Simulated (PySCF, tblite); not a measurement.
# C₃H₈Al₂Cl₂F₂: geometry, infrared bands and NMR shifts

What infrared bands and NMR shifts should C₃H₈Al₂Cl₂F₂ (`[CH3][Al-]1([CH3])[Cl+][Al-]([F])([CH2]F)[Cl+]1`) show?

Programs: tblite 0.8.0 and PySCF 2.14.0, with density-fitted response routines of our own. Each step states its level of theory. These are calculated values for one molecule in the gas phase, unless marked as measured. Atoms count from 0, in the outputs and in this text.

## (1) The starting structure

17 atoms, charge 0, multiplicity 1; geometry from: force field or distance geometry start.

Bonds of the start (Å): C0–Al1 1.96, Al1–C2 2.01, Al1–Cl3 2.22, Cl3–Al4 2.24, Al4–F5 1.78, Al4–C6 1.97, C6–F7 1.38, Al4–Cl8 2.22, Cl8–Al1 2.24, C0–H9 1.12, C0–H10 1.11, C0–H11 1.13, C2–H12 1.11, C2–H13 1.10, C2–H14 1.12, C6–H15 1.13, C6–H16 1.12.

## (2) Relaxing the molecule with GFN2-xTB

The job: settings as JSON, then the geometry in Å.

```
{"job": {"kind": "relax", "xc": "GFN2-xTB", "basis": "xTB"}, "charge": 0, "multiplicity": 1}
C     -2.396600     1.830100    -0.145900
Al    -1.140300     0.327300    -0.163100
C     -1.939300    -1.482600     0.176800
Cl     0.337500     0.333100    -1.824000
Al     1.727700    -0.605100    -0.345100
F      1.423900    -2.355700    -0.186000
C      3.608600    -0.019900    -0.463400
F      3.787400     1.142300    -1.180100
Cl     0.624300     0.538000     1.202000
H     -2.606900     2.195200     0.896400
H     -2.004100     2.664700    -0.756100
H     -3.364700     1.439500    -0.578800
H     -1.118100    -2.114100     0.570800
H     -2.403500    -1.890700    -0.738100
H     -2.680200    -1.335900     1.000600
H      3.929800     0.216600     0.598100
H      4.207600    -0.870800    -0.865700
```

Launch:

```sh
> OMP_NUM_THREADS=1 python probes_run.py task.json out
```

This one command runs all jobs of the session in turn.

Log:

```text
step      E/eV     max force
  0    -854.73668    2.113
  1    -854.96365    1.438
  2    -855.12109    1.489
  3    -855.16292    0.617
  4    -855.20496    0.388
  5    -855.22642    0.345
  6    -855.24480    0.320
  7    -855.26732    0.328
  8    -855.28311    0.301
  9    -855.29344    0.325
 10    -855.30011    0.252
 11    -855.30522    0.176
 12    -855.30897    0.165
 13    -855.31196    0.124
 14    -855.31513    0.146
 15    -855.31896    0.153
 16    -855.32322    0.158
 17    -855.32793    0.205
 18    -855.33388    0.233
 19    -855.34193    0.230
 20    -855.35106    0.206
 21    -855.35888    0.183
 22    -855.36440    0.164
 23    -855.36927    0.173
 24    -855.37574    0.181
 25    -855.38285    0.180
 26    -855.38867    0.172
 27    -855.39303    0.138
 28    -855.39701    0.143
 29    -855.40214    0.183
 30    -855.40935    0.277
 31    -855.41703    0.339
 32    -855.42252    0.270
 33    -855.42612    0.144
 34    -855.42963    0.142
 35    -855.43324    0.131
 36    -855.43560    0.203
 37    -855.43829    0.143
 38    -855.44013    0.088
 39    -855.44292    0.100
 40    -855.44525    0.149
 41    -855.44964    0.174
 42    -855.45332    0.157
 43    -855.45677    0.118
 44    -855.45958    0.120
 45    -855.46209    0.125
 46    -855.46449    0.113
 47    -855.46705    0.116
 48    -855.46977    0.168
 49    -855.47282    0.209
 50    -855.47619    0.180
 51    -855.47941    0.184
 52    -855.48194    0.130
 53    -855.48372    0.101
 54    -855.48493    0.109
 55    -855.48572    0.093
 56    -855.48730    0.102
 57    -855.48934    0.143
 58    -855.49177    0.142
 59    -855.49461    0.166
 60    -855.49849    0.163
 61    -855.50357    0.151
 62    -855.50646    0.212
 63    -855.50771    0.206
 64    -855.51081    0.093
 65    -855.51214    0.077
 66    -855.51446    0.115
 67    -855.51717    0.173
 68    -855.52076    0.213
 69    -855.52424    0.157
 70    -855.52674    0.223
 71    -855.52956    0.109
 72    -855.53165    0.110
 73    -855.53516    0.125
 74    -855.53659    0.105
 75    -855.53936    0.102
 76    -855.54212    0.129
 77    -855.54467    0.130
 78    -855.54666    0.119
 79    -855.54812    0.141
 80    -855.54960    0.144
 81    -855.55136    0.114
 82    -855.55321    0.113
 83    -855.55562    0.130
 84    -855.55828    0.126
 85    -855.56132    0.167
 86    -855.56453    0.149
 87    -855.56753    0.142
 88    -855.56941    0.151
 89    -855.57166    0.147
 90    -855.57357    0.100
 91    -855.57581    0.080
 92    -855.57720    0.104
 93    -855.57983    0.114
 94    -855.58171    0.077
 95    -855.58321    0.103
 96    -855.58438    0.092
 97    -855.58569    0.082
 98    -855.58709    0.062
 99    -855.58790    0.073
100    -855.58861    0.062
101    -855.58923    0.055
102    -855.58980    0.057
103    -855.59030    0.061
104    -855.59092    0.046
105    -855.59149    0.050
106    -855.59246    0.073
107    -855.59337    0.071
108    -855.59424    0.061
109    -855.59500    0.051
110    -855.59564    0.042
111    -855.59607    0.055
112    -855.59635    0.054
113    -855.59661    0.044
114    -855.59690    0.053
115    -855.59723    0.052
116    -855.59755    0.043
117    -855.59783    0.032
118    -855.59805    0.027
119    -855.59822    0.032
120    -855.59837    0.029
121    -855.59850    0.024
122    -855.59864    0.024
123    -855.59877    0.024
124    -855.59887    0.024
125    -855.59897    0.021
126    -855.59907    0.019
127    -855.59920    0.025
128    -855.59933    0.029
129    -855.59943    0.025
130    -855.59952    0.018
131    -855.59959    0.016
132    -855.59965    0.015
133    -855.59969    0.014
134    -855.59972    0.013
135    -855.59975    0.010
136    -855.59978    0.010
137    -855.59981    0.010
138    -855.59984    0.011
139    -855.59987    0.012
140    -855.59989    0.011
141    -855.59992    0.009
```

Hardware: 1 thread of Arm Neoverse N1, shared host.

Relaxation path: (not every step is listed)

```
step  energy from step 0 (eV)  largest force (eV/Å)
   0                   0.0000                2.1133
   1                  -0.2270                1.4378
   2                  -0.3844                1.4887
   3                  -0.4262                0.6172
   4                  -0.4683                0.3884
   5                  -0.4897                0.3453
   6                  -0.5081                0.3204
   7                  -0.5306                0.3281
   8                  -0.5464                0.3008
  20                  -0.6144                0.2058
  32                  -0.6858                0.2697
  44                  -0.7229                0.1204
  56                  -0.7506                0.1019
  68                  -0.7841                0.2133
  80                  -0.8129                0.1444
  92                  -0.8405                0.1039
 104                  -0.8542                0.0461
 116                  -0.8609                0.0430
 128                  -0.8627                0.0291
 136                  -0.8631                0.0105
 137                  -0.8631                0.0105
 138                  -0.8632                0.0112
 139                  -0.8632                0.0122
 140                  -0.8632                0.0110
 141                  -0.8632                0.0091
```

Close pairs (by a distance rule), those that changed most:

```
   bond  before (Å)  after (Å)  change (Å)
 Al4–F5       1.784      1.650      -0.134
Cl3–Al4       2.236      2.166      -0.070
Al4–Cl8       2.218      2.166      -0.052
Al1–Cl3       2.223      2.273      +0.050
 Al4–C6       1.973      2.017      +0.044
 C6–H15       1.134      1.098      -0.036
 C0–H11       1.130      1.094      -0.036
  C0–H9       1.124      1.095      -0.029
```

The next job starts from the end point, and lists it.

## (3) Harmonic vibrations with GFN2-xTB

The job: settings as JSON, then the geometry in Å.

```
{"job": {"kind": "ir", "xc": "GFN2-xTB", "basis": "xTB"}, "charge": 0, "multiplicity": 1}
C     -1.362871     1.833961    -0.355875
Al    -1.271486    -0.119938    -0.061127
C     -2.441730    -1.687814     0.271754
Cl     0.189856    -0.876259    -1.629697
Al     1.772269    -0.928002    -0.152074
F      2.445693    -2.421962     0.039136
C      3.004699     0.636264    -0.475299
F      2.192877     1.776574    -0.597870
Cl     0.405634    -0.388508     1.438874
H     -1.705913     2.373331     0.533069
H     -0.389845     2.266921    -0.620921
H     -2.055456     2.109919    -1.156785
H     -1.900219    -2.638867     0.358624
H     -3.180392    -1.826779    -0.524246
H     -3.021434    -1.579853     1.194153
H      3.709431     0.871986     0.332907
H      3.601887     0.611057    -1.396188
```

Log:

```text
mode    cm-1     km/mol
  1      40.4      1.69
  2      48.3      0.39
  3      62.4      8.79
  4      65.3      1.66
  5      83.7      2.52
  6      92.9      1.41
  7     108.9      0.47
  8     120.0      0.96
  9     130.1      1.35
 10     131.1     23.06
 11     145.5      0.40
 12     163.1      2.01
 13     182.1     12.06
 14     225.7     15.84
 15     227.7     15.14
 16     293.6     63.60
 17     343.4     43.80
 18     356.6     33.82
 19     521.2      0.17
 20     533.0      4.82
 21     535.6     19.62
 22     547.4     16.91
 23     584.2    128.26
 24     616.1    311.83
 25     633.6    244.85
 26     724.5    124.03
 27     785.0    138.83
 28     958.7     45.58
 29    1175.8     19.48
 30    1240.4      6.81
 31    1325.4     39.63
 32    1329.7     18.32
 33    1437.3      0.63
 34    1439.7      9.67
 35    1445.1      0.96
 36    1451.4      0.19
 37    1457.8      1.18
 38    2881.6     31.10
 39    2904.1     18.78
 40    2905.2     34.03
 41    2918.9     17.98
 42    2931.9      1.06
 43    2936.6     53.49
 44    2948.4      6.94
 45    2949.8      6.89
```

Which atoms move in the most intense modes:

```
cm⁻¹  km/mol                                  atoms
 294    63.6           Al1 34 %, Cl8 29 %, Cl3 25 %
 584   128.3                      C6 46 %, Al4 35 %
 616   311.8  H9 17 %, H11 13 %, H13 13 %, H14 12 %
 634   244.8  H10 18 %, Al1 13 %, H11 12 %, C0 12 %
 724   124.0             Al1 49 %, C0 20 %, C2 18 %
 785   138.8                      F5 52 %, Al4 46 %
 959    45.6                       C6 53 %, F7 42 %
2937    53.5  H9 41 %, H14 20 %, H13 16 %, H11 13 %
```

## (4) Shielding tensors: PBE0/pcSseg-1

Same as in step 3 but for these lines:

```diff
@@ -1,2 +1,2 @@
-{"job": {"kind": "ir", "xc": "GFN2-xTB", "basis": "xTB"}, "charge": 0, "multiplicity": 1}
+{"job": {"kind": "nmr", "xc": "PBE0", "basis": "pcSseg-1"}, "charge": 0, "multiplicity": 1}
 C     -1.362871     1.833961    -0.355875
```

With the program's defaults for keys left out, this is: GIAO PBE0/pcSseg-1 NMR shielding, non-relativistic, gas phase.

Log:

```text
coarse grid: 16888 points
cycle   1  E = -1723.1698239759  dE =  6.169e-01  |g| = 8.724e-01  |ddm| = 3.714e+00
cycle   2  E = -1723.0366218731  dE =  1.332e-01  |g| = 1.284e+00  |ddm| = 1.522e+00
cycle   3  E = -1723.3151664989  dE = -2.785e-01  |g| = 1.326e-01  |ddm| = 9.150e-01
cycle   4  E = -1723.3183724130  dE = -3.206e-03  |g| = 3.813e-02  |ddm| = 1.225e-01
cycle   5  E = -1723.3186384192  dE = -2.660e-04  |g| = 9.101e-03  |ddm| = 2.956e-02
cycle   6  E = -1723.3186537548  dE = -1.534e-05  |g| = 2.687e-03  |ddm| = 9.367e-03
cycle   7  E = -1723.3186547152  dE = -9.605e-07  |g| = 9.454e-04  |ddm| = 2.007e-03
final grid: 147080 points
cycle   8  E = -1723.3814396095  dE = -5.020e-05  |g| = 1.010e-02  |ddm| = 2.133e-02
cycle   9  E = -1723.3814268905  dE =  1.272e-05  |g| = 1.279e-02  |ddm| = 1.553e-02
cycle  10  E = -1723.3814616365  dE = -3.475e-05  |g| = 1.248e-03  |ddm| = 8.432e-03
cycle  11  E = -1723.3814618204  dE = -1.839e-07  |g| = 3.965e-04  |ddm| = 9.078e-04
cycle  12  E = -1723.3814618471  dE = -2.679e-08  |g| = 5.426e-05  |ddm| = 2.759e-04
cycle  13  E = -1723.3814618477  dE = -5.703e-10  |g| = 1.642e-05  |ddm| = 6.744e-05
converged SCF energy = -1723.3814618477

GIAO shielding tensors (ppm)
atom      isotropic    diamagn.    paramagn.     s11        s22        s33       span
  0 C      192.221     252.409     -60.188    185.944    191.520    199.199     13.255
  1 Al     390.135     798.461    -408.326    293.337    314.215    562.853    269.516
  2 C      190.282     250.579     -60.298    183.911    188.542    198.392     14.480
  3 Cl     892.036    1153.443    -261.406    820.970    917.910    937.228    116.258
  4 Al     466.145     795.685    -329.540    435.714    436.774    525.946     90.232
  5 F      343.875     467.489    -123.614    282.046    334.272    415.308    133.262
  6 C      106.090     246.711    -140.621     53.254     81.233    183.782    130.528
  7 F      500.570     477.555      23.014    450.081    502.829    548.800     98.719
  8 Cl     892.695    1154.132    -261.437    819.338    917.083    941.665    122.327
  9 H       31.830      30.126       1.704     27.296     28.505     39.690     12.393
 10 H       31.121      31.907      -0.786     24.996     30.576     37.790     12.794
 11 H       31.895      29.400       2.495     27.323     28.221     40.141     12.818
 12 H       31.411      30.266       1.145     26.538     30.548     37.146     10.609
 13 H       31.725      28.497       3.228     27.081     28.334     39.758     12.677
 14 H       31.722      28.894       2.828     27.081     28.397     39.688     12.607
 15 H       26.790      28.310      -1.521     22.183     26.001     32.186     10.003
 16 H       26.778      27.960      -1.182     22.186     25.975     32.173      9.987
```

Run time: 73 s. Hardware: 1 thread of Arm Neoverse N1, shared host; peak memory 0.97 GiB.

The references, computed at this level on geometries of the same kind, shield at (ppm): 1H TMS 31.72, 13C TMS 186.9, 19F CFCl3 170.9, 27Al AlH4- 490.0, 35Cl HCl 950. Their shielding less the atom's gives the shift. The references are single molecules in the gas phase, so shifts against H2O, NH3, PH3, H3PO4 or CFCl3 are not on the usual liquid scales and can be off by tens of ppm. Shifts against hydride references such as AlH4− lie on their own scale. Atoms listed in one row are averaged.

```
        atoms                                           environment  σ (ppm)  δ (ppm)
           C6                            sp3 CH2 bonded to Al and F    106.1     80.8
           C2                            methyl carbon bonded to Al    190.3     -3.4
           C0                            methyl carbon bonded to Al    192.2     -5.3
     H15, H16             hydrogen on an sp3 CH2 bonded to Al and F    26.78     4.93
 H9, H10, H11              hydrogen on a methyl carbon bonded to Al    31.62     0.10
H12, H13, H14              hydrogen on a methyl carbon bonded to Al    31.62     0.10
          Al1   aluminium bonded to 2 C, 2 Cl, in a 4-membered ring    390.1     99.8
          Al4  aluminium bonded to C, 2 Cl, F, in a 4-membered ring    466.1     23.8
     Cl3, Cl8         chlorine bonded to 2 Al, in a 4-membered ring      892       57
           F5                                 fluorine bonded to Al    343.9   -172.9
           F7                             fluorine on an sp3 carbon    500.6   -329.6
```

Charges from the same density, by scheme (e):

```
   atoms  Mulliken    IAO  Hirshfeld  ESP fit
      C0     -0.71  -0.79      -0.28    -0.91
     Al1      0.96   0.92       0.46     0.99
      C2     -0.70  -0.79      -0.28    -0.91
Cl3, Cl8     -0.35  -0.23      -0.03    -0.23
     Al4      1.09   1.11       0.46     0.84
      F5     -0.49  -0.57      -0.31    -0.44
      C6     -0.21  -0.34      -0.13    -0.30
      F7     -0.37  -0.34      -0.14    -0.24
```

Mayer bond orders: C0–Al1 0.94, Al1–C2 0.93, Al1–Cl3 0.46, Cl3–Al4 0.59, Al4–F5 0.91, Al4–C6 0.82, C6–F7 0.80, Al4–Cl8 0.59, Cl8–Al1 0.46.

## (5) What came out

| quantity | value |
| --- | --- |
| strongest single infrared mode (GFN2-xTB) | 616 cm⁻¹, 312 km/mol |
| zero-point energy (GFN2-xTB) | 64.2 kcal/mol |
| 13C shifts against TMS (PBE0/pcSseg-1) | 80.8, -3.4, -5.3 ppm |
| 1H shifts against TMS (PBE0/pcSseg-1, means over atoms taken as alike) | 4.93, 0.10, 0.10 ppm |
| 27Al shifts against AlH4- (PBE0/pcSseg-1) | 99.8, 23.8 ppm |
| 35Cl shifts against HCl (PBE0/pcSseg-1, means over atoms taken as alike) | 57 ppm |
| 19F shifts against CFCl3 (PBE0/pcSseg-1) | -172.9, -329.6 ppm |

What this shows: The optimisation took 141 steps and gained 0.863 eV; among the close pairs (by a distance rule), Al4–F5 changed most, from 1.784 to 1.650 Å. All 45 modes are real, so the xTB geometry is a minimum. The strongest single mode, at 616 cm⁻¹, has its largest shares on H9, H11, H13 and H14 (the list is cut at 4 atoms). Unscaled tight-binding wavenumbers are off by several per cent, some by more. Its intensities can rank the bands wrongly. The most deshielded carbon is C6 (sp3 CH2 bonded to Al and F), at 80.8 ppm: deshielded by the electronegative neighbour. The most deshielded hydrogen is H15, H16 (mean) (hydrogen on an sp3 CH2 bonded to Al and F), at 4.93 ppm: its carbon carries F, an electronegative neighbour. At PBE0/pcSseg-1: The largest span, 270 ppm, is at Al1, where the paramagnetic term is -408 ppm.
